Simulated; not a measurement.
# ClH3Se: the cost of one run

Computed with an electronic-structure code, Gaussian basis. Level: PBE0-D4 structure, single points in def2-TZVPPD.

Levels: PBE-D4, revPBE-D4, BLYP-D4, r2SCAN-D4, B97M-V, PBE0-D4, B3LYP-D4, HSE06-D4, wB97X-V, wB97M-V, B2PLYP, Hartree-Fock, MP2, CCSD, CCSD(T). The reference is CCSD(T) extrapolated to the basis limit. For elements past Ar these valence bases correlate outer-core shells poorly and lack relativity, so that limit is rough.

Correlated methods freeze the cores. Filled d shells of the heavier atoms are correlated. B3LYP uses VWN-RPA correlation. B2PLYP carries no dispersion term here.

**1. Starting geometry**

The pair, from a GFN2-xTB docking trial: 5 atoms, charge 0, spin multiplicity 1.

Atoms are counted from 1 here; the program's logs count them from 0.

Bond lengths: Cl1–H2 1.277 Å, Se3–H4 1.438 Å, Se3–H5 1.438 Å. Angles: H4–Se3–H5 91.2°.

Coordinates:

```xyz
5
ClH3Se
Cl    0.5131   -0.1134   -2.2322
H    -0.5131    0.1134   -1.5068
Se   -0.3636    0.5616    1.1924
H    -0.6420   -0.7799    1.6305
H     1.0057    0.2183    0.9161
```

Atoms 1 to 2 are fragment A (HCl), the rest fragment B (H₂Se).

**2. A first relaxation in a small basis**

Input file pre/in.yaml:

```yaml
crystal:
  periodic: [false, false, false]
  atoms:
    - {symbol: Cl, position_ang: [0.513100, -0.113400, -2.232200]}
    - {symbol: H, position_ang: [-0.513100, 0.113400, -1.506800]}
    - {symbol: Se, position_ang: [-0.363600, 0.561600, 1.192400]}
    - {symbol: H, position_ang: [-0.642000, -0.779900, 1.630500]}
    - {symbol: H, position_ang: [1.005700, 0.218300, 0.916100]}
basis:
  gaussian: {orbitals: def2-SVP}
hamiltonian: {xc: pbe, dispersion: d4}
relax: {f_tol: 0.03, max_steps: 250}
```

Launch:

```sh
$ dft run in.yaml --threads 2 --pin off --events-out ev --progress --plain --max-ram 5222MiB
```

**Question.** How long does this run take on 2 threads of Arm Neoverse V1, shared host?

About 8 s.
